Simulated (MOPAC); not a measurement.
# CH6Cl2O4Si2 (SMILES O[Si](O)(Cl)C[Si](O)(O)Cl) at PM6

Aim: the vertical ionisation energy of CH6Cl2O4Si2 at PM6, from 2 runs. 

The calculation is run with MOPAC 23.2.5.

6 further runs of the same task are left out: 3 that didn't finish, 3 set aside as unsound or not needed.

## 1. Starting point

The species is CH6Cl2O4Si2 (15 atoms), meant as a singlet with charge 0. As SMILES, `O[Si](O)(Cl)C[Si](O)(O)Cl`. Geometry: optimised at PM6. This is one conformer, not always the lowest.

Bond lengths: O1–Si2 1.567 Å, Si2–O3 1.557 Å, Si2–Cl4 2.006 Å, Si2–C5 1.837 Å, C5–Si6 1.838 Å, Si6–O7 1.567 Å, Si6–O8 1.557 Å, Si6–Cl9 2.006 Å, O1–H10 0.888 Å, O3–H11 0.890 Å, C5–H12 1.127 Å, C5–H13 1.127 Å, O7–H14 0.888 Å, O8–H15 0.890 Å. Some angles: O1–Si2–O3 112.3°, O1–Si2–Cl4 106.5°, O1–Si2–C5 107.2°, O3–Si2–Cl4 107.7°, O3–Si2–C5 111.6°, Cl4–Si2–C5 111.5°, Si2–C5–Si6 118.0°, C5–Si6–O7 107.2°, C5–Si6–O8 111.6°, C5–Si6–Cl9 111.5°.

## 2. The harmonic vibrations at PM6

ch6cl2o4si2.mop reads:

```
PM6 THERMO(298,398,100) FORCE THREADS=1 AUX(PRECISION=6)
job CH6Cl2O4Si2

O     -0.352199 1    -0.970825 1    -2.701755 1
Si     0.442651 1    -0.455871 1    -1.452855 1
O      1.462178 1    -1.508865 1    -0.926785 1
Cl     1.482342 1     1.148283 1    -2.060240 1
C     -0.793550 1    -0.010728 1    -0.168318 1
Si    -0.175897 1     0.463847 1     1.495939 1
O     -1.412736 1     0.946935 1     2.328608 1
O      0.936536 1     1.549901 1     1.406746 1
Cl     0.588668 1    -1.112598 1     2.472455 1
H     -0.709179 1    -1.329131 1    -3.431157 1
H      2.031005 1    -2.128965 1    -0.635511 1
H     -1.400828 1     0.837839 1    -0.592925 1
H     -1.491563 1    -0.880933 1    -0.010862 1
H     -2.038769 1     1.289753 1     2.856371 1
H      1.555640 1     2.188167 1     1.358953 1
```

On the command line:

```
$ mopac ch6cl2o4si2.mop
```

ch6cl2o4si2.out:

```text
MOPAC v23.2.5
PM6 CALCULATION RESULTS

 *  PM6        - The PM6 Hamiltonian to be used
 *  FORCE      - FORCE CALCULATION SPECIFIED
 *  THREADS=1  - MULTI-THREADING NOT USED
 *  AUX        - OUTPUT AUXILIARY INFORMATION
 *  THERMO     - THERMODYNAMIC QUANTITIES TO BE CALCULATED
PM6 THERMO(298,398,100) FORCE THREADS=1 AUX(PRECISION=6)
 job CH6Cl2O4Si2

   ATOM   CHEMICAL          X               Y               Z
  NUMBER   SYMBOL      (ANGSTROMS)     (ANGSTROMS)     (ANGSTROMS)

     1       O         -0.35219900  *  -0.97082500  *  -2.70175500  *
     2      Si          0.44265100  *  -0.45587100  *  -1.45285500  *
     3       O          1.46217800  *  -1.50886500  *  -0.92678500  *
[... 11 lines of this table left out ...]
    15       H          1.55564000  *   2.18816700  *   1.35895300  *

          CARTESIAN COORDINATES

    NO.       ATOM           X           Y           Z

     1         O         -0.3522     -0.9708     -2.7018
     2        Si          0.4427     -0.4559     -1.4529
     3         O          1.4622     -1.5089     -0.9268
[... 11 lines of this table left out ...]
    15         H          1.5556      2.1882      1.3590

           Empirical Formula: C H6 O4 Si2 Cl2  =    15 atoms

      MOLECULAR POINT GROUP   :   C2

      RHF CALCULATION, NO. OF DOUBLY OCCUPIED LEVELS = 28

          HEAT OF FORMATION =    -420.622311 KCALS/MOLE

          CARTESIAN COORDINATE DERIVATIVES

   NUMBER  ATOM         X            Y            Z

     1       O     -0.043942     0.003764    -0.011655
     2      Si      0.042567    -0.003778     0.013169
     3       O      0.001962    -0.000561     0.001464
[... 11 lines of this table left out ...]
    15       H      0.007303    -0.005709     0.013398

 DIPOLE           X         Y         Z       TOTAL
 POINT-CHG.    -0.893    -0.653    -0.773     1.350
 HYBRID        -0.092    -0.067    -0.080     0.139
 SUM           -0.985    -0.720    -0.853     1.489

          GRADIENT NORM =   0.09213

          TIME FOR SCF CALCULATION =    0.02

          TIME FOR DERIVATIVES     =    0.02

          MOLECULAR WEIGHT =  209.13

          ROTATIONAL CONSTANTS IN CM(-1)

          A =    0.04594854   B =    0.01809013   C =    0.01673658

           PRINCIPAL MOMENTS OF INERTIA IN UNITS OF 10**(-40)*GRAM-CM**2

          A =      609.2196   B =     1547.4049   C =     1672.5487

          ORIENTATION OF MOLECULE IN FORCE CALCULATION

    NO.       ATOM         X         Y         Z

     1          O      -2.9029    0.3735    0.7880
     2         Si      -1.3355    0.3735    0.7880
     3          O      -0.7452    1.8145    0.7880
[... 11 lines of this table left out ...]
    15          H       2.3381   -1.2493    0.8750

    FIRST DERIVATIVES WILL BE USED IN THE CALCULATION OF SECOND DERIVATIVES

          ESTIMATED TIME TO COMPLETE CALCULATION =        2.81 SECONDS

    FOR POINT-GROUP C2   THERE ARE   2 UNIQUE SYMMETRY FUNCTIONS.

 STEP:   1 TIME =     0.04 SECS, INTEGRAL =      0.04 TIME LEFT: 172799.93
 STEP:   2 TIME =     0.04 SECS, INTEGRAL =      0.08 TIME LEFT: 172799.89
 STEP:   3 TIME =     0.04 SECS, INTEGRAL =      0.12 TIME LEFT: 172799.85
 STEP:   4 TIME =     0.04 SECS, INTEGRAL =      0.16 TIME LEFT: 172799.80
 STEP:   5 TIME =     0.04 SECS, INTEGRAL =      0.20 TIME LEFT: 172799.77
 STEP:   6 TIME =     0.04 SECS, INTEGRAL =      0.24 TIME LEFT: 172799.73
 STEP:   7 TIME =     0.04 SECS, INTEGRAL =      0.28 TIME LEFT: 172799.69
 STEP:   8 TIME =     0.04 SECS, INTEGRAL =      0.32 TIME LEFT: 172799.64
 STEP:   9 TIME =     0.04 SECS, INTEGRAL =      0.36 TIME LEFT: 172799.61
 STEP:  10 TIME =     0.04 SECS, INTEGRAL =      0.40 TIME LEFT: 172799.57
 STEP:  11 TIME =     0.04 SECS, INTEGRAL =      0.44 TIME LEFT: 172799.53
 STEP:  12 TIME =     0.04 SECS, INTEGRAL =      0.48 TIME LEFT: 172799.49
 STEP:  13 TIME =     0.04 SECS, INTEGRAL =      0.52 TIME LEFT: 172799.45
 STEP:  14 TIME =     0.04 SECS, INTEGRAL =      0.56 TIME LEFT: 172799.41
 STEP:  15 TIME =     0.04 SECS, INTEGRAL =      0.60 TIME LEFT: 172799.37
 STEP:  16                       INTEGRAL =      0.60 TIME LEFT: 172799.37
 STEP:  17                       INTEGRAL =      0.60 TIME LEFT: 172799.37
 STEP:  18                       INTEGRAL =      0.60 TIME LEFT: 172799.37
 STEP:  19                       INTEGRAL =      0.60 TIME LEFT: 172799.37
 STEP:  20                       INTEGRAL =      0.60 TIME LEFT: 172799.37
 STEP:  21                       INTEGRAL =      0.60 TIME LEFT: 172799.37
 STEP:  22                       INTEGRAL =      0.60 TIME LEFT: 172799.37
 STEP:  23                       INTEGRAL =      0.60 TIME LEFT: 172799.37
 STEP:  24                       INTEGRAL =      0.60 TIME LEFT: 172799.37
 STEP:  25                       INTEGRAL =      0.60 TIME LEFT: 172799.37
 STEP:  26                       INTEGRAL =      0.60 TIME LEFT: 172799.37
 STEP:  27                       INTEGRAL =      0.60 TIME LEFT: 172799.37
 STEP:  28 TIME =     0.04 SECS, INTEGRAL =      0.64 TIME LEFT: 172799.33
 STEP:  29 TIME =     0.04 SECS, INTEGRAL =      0.68 TIME LEFT: 172799.29
 STEP:  30 TIME =     0.04 SECS, INTEGRAL =      0.71 TIME LEFT: 172799.26
 STEP:  31 TIME =     0.04 SECS, INTEGRAL =      0.75 TIME LEFT: 172799.22
 STEP:  32 TIME =     0.04 SECS, INTEGRAL =      0.79 TIME LEFT: 172799.18
 STEP:  33 TIME =     0.04 SECS, INTEGRAL =      0.82 TIME LEFT: 172799.14
 STEP:  34 TIME =     0.04 SECS, INTEGRAL =      0.86 TIME LEFT: 172799.11
 STEP:  35 TIME =     0.04 SECS, INTEGRAL =      0.90 TIME LEFT: 172799.07
[... 39 lines left out ...]
          HEAT OF FORMATION =    -420.622311 KCALS/MOLE
[... 55 lines left out ...]
           MASS-WEIGHTED COORDINATE ANALYSIS (NORMAL COORDINATES)
[... 55 lines left out ...]
 TRANSITION DIPOLE   0.3122         Si 6 -- O  8         +11.1% (576.6%)      0.1%
[... 7 lines left out ...]
 TRANSITION DIPOLE   0.3252         Si 2 -- C  5         +21.8% (915.1%)      0.6%
[... 7 lines left out ...]
 TRANSITION DIPOLE   0.2043         C  5 -- Si 6         +13.7% (248.5%)      3.8%
[... 7 lines left out ...]
 TRANSITION DIPOLE   0.0766         Si 2 -- C  5         +11.1% (136.7%)      1.5%
[... 7 lines left out ...]
 TRANSITION DIPOLE   0.0889         C  5 -- Si 6         +17.3% (164.2%)      0.0%
[... 7 lines left out ...]
 TRANSITION DIPOLE   0.1609         Si 6 -- O  7         +17.0% ( 84.0%)      0.0%
[... 7 lines left out ...]
 TRANSITION DIPOLE   0.2378         C  5 -- H 13         +22.9% (175.6%)     87.6%
[... 7 lines left out ...]
 TRANSITION DIPOLE   0.1104         O  1 -- Si 2          +9.0% ( 94.8%)      0.6%
[... 7 lines left out ...]
 TRANSITION DIPOLE   0.0220         C  5 -- Si 6          +9.0% (110.2%)      0.6%
[... 7 lines left out ...]
 TRANSITION DIPOLE   0.0791         O  1 -- Si 2         +12.9% ( 68.3%)      0.0%
[... 7 lines left out ...]
 TRANSITION DIPOLE   0.1409         C  5 -- H 12         +10.9% ( 69.2%)     12.9%
[... 7 lines left out ...]
 TRANSITION DIPOLE   0.4034         Si 2 -- C  5          +8.8% ( 84.5%)     49.5%
[... 7 lines left out ...]
 TRANSITION DIPOLE   0.1582         C  5 -- Si 6         +12.7% (115.6%)      9.6%
[... 7 lines left out ...]
 TRANSITION DIPOLE   1.1016         Si 6 -- Cl 9         +12.3% ( 67.4%)     99.7%
[... 7 lines left out ...]
 TRANSITION DIPOLE   0.3672         Si 6 -- Cl 9         +13.1% ( 66.4%)     98.7%
[... 7 lines left out ...]
 TRANSITION DIPOLE   0.5215         O  7 -- H 14         +27.5% ( 59.5%)      0.3%
[... 7 lines left out ...]
 TRANSITION DIPOLE   1.0900         O  1 -- H 10         +26.4% ( 58.6%)      0.0%
[... 7 lines left out ...]
 TRANSITION DIPOLE   0.8256         O  1 -- H 10         +29.8% ( 59.9%)      0.2%
[... 7 lines left out ...]
 TRANSITION DIPOLE   0.1008         O  1 -- H 10         +33.4% ( 61.5%)      0.0%
[... 7 lines left out ...]
 TRANSITION DIPOLE   1.2663         O  8 -- H 15         +18.0% ( 55.8%)      2.1%
[... 7 lines left out ...]
 TRANSITION DIPOLE   1.0025         O  3 -- H 11         +28.3% ( 56.6%)      0.1%
[... 7 lines left out ...]
 TRANSITION DIPOLE   1.1385         C  5 -- H 12         +14.4% ( 50.5%)     18.6%
[... 7 lines left out ...]
 TRANSITION DIPOLE   0.8651         O  8 -- H 15         +28.1% ( 58.7%)      1.2%
[... 7 lines left out ...]
 TRANSITION DIPOLE   2.0823         C  5 -- H 12         +14.4% ( 58.2%)     17.4%
[... 7 lines left out ...]
 TRANSITION DIPOLE   0.6742         C  5 -- H 13         +15.0% ( 64.3%)     15.7%
[... 7 lines left out ...]
 TRANSITION DIPOLE   1.0378         C  5 -- H 13         +19.0% ( 64.2%)     10.8%
[... 7 lines left out ...]
 TRANSITION DIPOLE   4.7864         Si 6 -- O  7         +11.8% ( 52.9%)     68.9%
[... 5 lines left out ...]
 VIBRATION         28   15A           ATOM PAIR      ENERGY CONTRIBUTION    RADIAL
 FREQUENCY           813.61         O  1 -- Si 2         +14.5% ( 55.8%)     76.2%
 TRANSITION DIPOLE   0.1974         Si 6 -- O  7         +14.5% ( 55.8%)     76.2%
 TRAVEL (Ang.)       0.1725         Si 2 -- Si 6          +9.4% ( 44.9%)     66.1%
 REDUCED MASS        2.7861         Si 6 -- O  8          +8.0% ( 41.3%)     47.1%
 EFFECTIVE MASS     17.0103
 FORCE CONSTANT      1.0866

 VIBRATION         29   14B           ATOM PAIR      ENERGY CONTRIBUTION    RADIAL
 FREQUENCY           816.52         C  5 -- H 12         +12.3% ( 48.1%)      1.9%
 TRANSITION DIPOLE   1.6895         C  5 -- H 13         +12.3% ( 48.1%)      1.9%
 TRAVEL (Ang.)       0.2422         O  1 -- Si 2         +11.4% ( 46.4%)     84.3%
 REDUCED MASS        1.4078         Si 6 -- O  7         +11.4% ( 46.4%)     84.3%
 EFFECTIVE MASS     12.2328
 FORCE CONSTANT      0.5530

 VIBRATION         30   15B           ATOM PAIR      ENERGY CONTRIBUTION    RADIAL
 FREQUENCY           884.75         Si 2 -- O  3         +12.6% ( 56.0%)     98.3%
 TRANSITION DIPOLE   2.5362         Si 6 -- O  8         +12.6% ( 56.0%)     98.3%
 TRAVEL (Ang.)       0.1479         C  5 -- Si 6         +12.0% ( 54.5%)     69.3%
 REDUCED MASS        3.4839         Si 2 -- C  5         +12.0% ( 54.5%)     69.3%
 EFFECTIVE MASS     18.6883
 FORCE CONSTANT      1.6068

 VIBRATION         31   16A           ATOM PAIR      ENERGY CONTRIBUTION    RADIAL
 FREQUENCY           900.15         Si 2 -- O  3         +13.6% ( 56.3%)     90.9%
 TRANSITION DIPOLE   4.7796         Si 6 -- O  8         +13.6% ( 56.3%)     90.8%
 TRAVEL (Ang.)       0.1348         O  1 -- Si 2         +11.6% ( 52.0%)     82.8%
 REDUCED MASS        4.1208         Si 6 -- O  7         +11.6% ( 52.0%)     82.8%
 EFFECTIVE MASS     20.6473         Si 2 -- Si 6         +11.3% ( 51.1%)     40.1%
 FORCE CONSTANT      1.9673

 VIBRATION         32   16B           ATOM PAIR      ENERGY CONTRIBUTION    RADIAL
 FREQUENCY          1055.12         C  5 -- H 13         +26.0% ( 76.2%)      0.0%
 TRANSITION DIPOLE   2.7740         C  5 -- H 12         +26.0% ( 76.2%)      0.0%
 TRAVEL (Ang.)       0.1333         Si 2 -- C  5         +20.2% ( 67.2%)     68.2%
 REDUCED MASS        3.5971         C  5 -- Si 6         +20.2% ( 67.2%)     68.2%
 EFFECTIVE MASS      9.0082
 FORCE CONSTANT      2.3594

 VIBRATION         33   17A           ATOM PAIR      ENERGY CONTRIBUTION    RADIAL
 FREQUENCY          1172.52         C  5 -- H 13         +41.9% ( 59.8%)      3.1%
 TRANSITION DIPOLE   0.7442         C  5 -- H 12         +41.9% ( 59.8%)      3.1%
 TRAVEL (Ang.)       0.3167         C  5 -- Si 6          +7.9% ( 26.0%)     31.3%
 REDUCED MASS        0.5733         Si 2 -- C  5          +7.9% ( 26.0%)     31.4%
 EFFECTIVE MASS      2.1143
 FORCE CONSTANT      0.4644

 VIBRATION         34   17B           ATOM PAIR      ENERGY CONTRIBUTION    RADIAL
 FREQUENCY          2391.11         O  3 -- H 11         +25.4% ( 50.6%)    100.0%
 TRANSITION DIPOLE   1.6737         O  8 -- H 15         +25.4% ( 50.6%)    100.0%
 TRAVEL (Ang.)       0.3442         O  1 -- H 10         +24.4% ( 49.5%)     99.9%
 REDUCED MASS        0.2380         O  7 -- H 14         +24.4% ( 49.5%)     99.9%
 EFFECTIVE MASS      1.2902
 FORCE CONSTANT      0.8018

 VIBRATION         35   18A           ATOM PAIR      ENERGY CONTRIBUTION    RADIAL
 FREQUENCY          2392.00         O  8 -- H 15         +26.3% ( 51.4%)    100.0%
 TRANSITION DIPOLE   2.2943         O  3 -- H 11         +26.3% ( 51.4%)    100.0%
 TRAVEL (Ang.)       0.3437         O  7 -- H 14         +23.5% ( 48.7%)     99.9%
 REDUCED MASS        0.2386         O  1 -- H 10         +23.5% ( 48.7%)     99.9%
 EFFECTIVE MASS      1.2910
 FORCE CONSTANT      0.8044

 VIBRATION         36   18B           ATOM PAIR      ENERGY CONTRIBUTION    RADIAL
 FREQUENCY          2401.60         O  1 -- H 10         +25.4% ( 50.4%)     99.9%
 TRANSITION DIPOLE   2.1830         O  7 -- H 14         +25.4% ( 50.4%)     99.9%
 TRAVEL (Ang.)       0.3435         O  3 -- H 11         +24.3% ( 49.3%)    100.0%
 REDUCED MASS        0.2379         O  8 -- H 15         +24.3% ( 49.3%)    100.0%
 EFFECTIVE MASS      1.3006
 FORCE CONSTANT      0.8086

 VIBRATION         37   19A           ATOM PAIR      ENERGY CONTRIBUTION    RADIAL
 FREQUENCY          2405.14         O  7 -- H 14         +26.3% ( 51.1%)     99.9%
 TRANSITION DIPOLE   0.0130         O  1 -- H 10         +26.3% ( 51.1%)     99.9%
 TRAVEL (Ang.)       0.3428         O  3 -- H 11         +23.5% ( 48.4%)    100.0%
 REDUCED MASS        0.2386         O  8 -- H 15         +23.5% ( 48.4%)    100.0%
 EFFECTIVE MASS      1.3001
 FORCE CONSTANT      0.8132

 VIBRATION         38   19B           ATOM PAIR      ENERGY CONTRIBUTION    RADIAL
 FREQUENCY          2616.20         C  5 -- H 12         +49.2% ( 72.0%)     97.8%
 TRANSITION DIPOLE   0.7323         C  5 -- H 13         +49.2% ( 72.0%)     97.9%
 TRAVEL (Ang.)       0.2262         C  5 -- Si 6          +0.8% (  9.2%)      0.2%
 REDUCED MASS        0.5038         Si 2 -- C  5          +0.8% (  9.2%)      0.2%
 EFFECTIVE MASS      1.4574
 FORCE CONSTANT      2.0317

 VIBRATION         39   20A           ATOM PAIR      ENERGY CONTRIBUTION    RADIAL
 FREQUENCY          2651.58         C  5 -- H 13         +49.6% ( 69.6%)     96.7%
 TRANSITION DIPOLE   0.8722         C  5 -- H 12         +49.6% ( 69.6%)     96.8%
 TRAVEL (Ang.)       0.2295         C  5 -- Si 6          +0.4% (  6.1%)     20.4%
 REDUCED MASS        0.4830         Si 2 -- C  5          +0.4% (  6.1%)     20.5%
 EFFECTIVE MASS      1.2253
 FORCE CONSTANT      2.0006

      SYMMETRY NUMBER FOR POINT-GROUP C2  =  2

          SYSTEM IS A GROUND STATE

 job CH6Cl2O4Si2

          MOLECULE IS NOT LINEAR

          THERE ARE 39 GENUINE VIBRATIONS IN THIS SYSTEM
          THIS THERMODYNAMICS CALCULATION IS LIMITED TO
          MOLECULES WHICH HAVE NO INTERNAL ROTATIONS

                    CALCULATED THERMODYNAMIC PROPERTIES
                                          *
   TEMP. (K)   PARTITION FUNCTION   H.O.F.    ENTHALPY  HEAT CAPACITY ENTROPY
                                   KCAL/MOL   CAL/MOLE    CAL/K/MOL  CAL/K/MOL

 298.00  VIB.     0.4350D+05                  6465.4571    41.1276    42.9203
         ROT.     0.7083D+06                   888.2803     2.9808    29.7496
         INT.     0.3081D+11                  7353.7374    44.1084    72.6699
[... 13 lines of this table left out ...]
         TOT.                     -415.302   14154.7688    56.7862   129.9267

   *: NOTE: HEATS OF FORMATION ARE RELATIVE TO THE
            ELEMENTS IN THEIR STANDARD STATE AT 298K
              (=  Standard Enthalpy of Formation).

            Hvib:  Zero-point energy is not included.
                   frequencies of less than zero cm-1 are not included.
            Hrot = (3/2)RT
            Htra = (3/2)RT + pV = (5/2)RT

            Heat capacity is Cp, not Cv

           FORCE CONSTANT IN CARTESIAN COORDINATES (Millidynes/A)

    ATOM   CHEMICAL       X               Y               Z
   NUMBER   SYMBOL  FORCE CONSTANT  FORCE CONSTANT  FORCE CONSTANT

      1       O        5.939494        0.678670        0.681181
      2      Si        6.381742        6.035797        4.746401
      3       O        1.417434        5.190923        0.713426
[... 11 lines of this table left out ...]
     15       H        1.104095        0.409134        2.118892

 *                    *
 * JOB ENDED NORMALLY *
 *                    *

 TOTAL JOB TIME:             1.05 SECONDS

 == MOPAC DONE ==
```

Wall time 1.4 s (1 thread of Arm Neoverse N1, shared host).

[end of part 1 of 2]
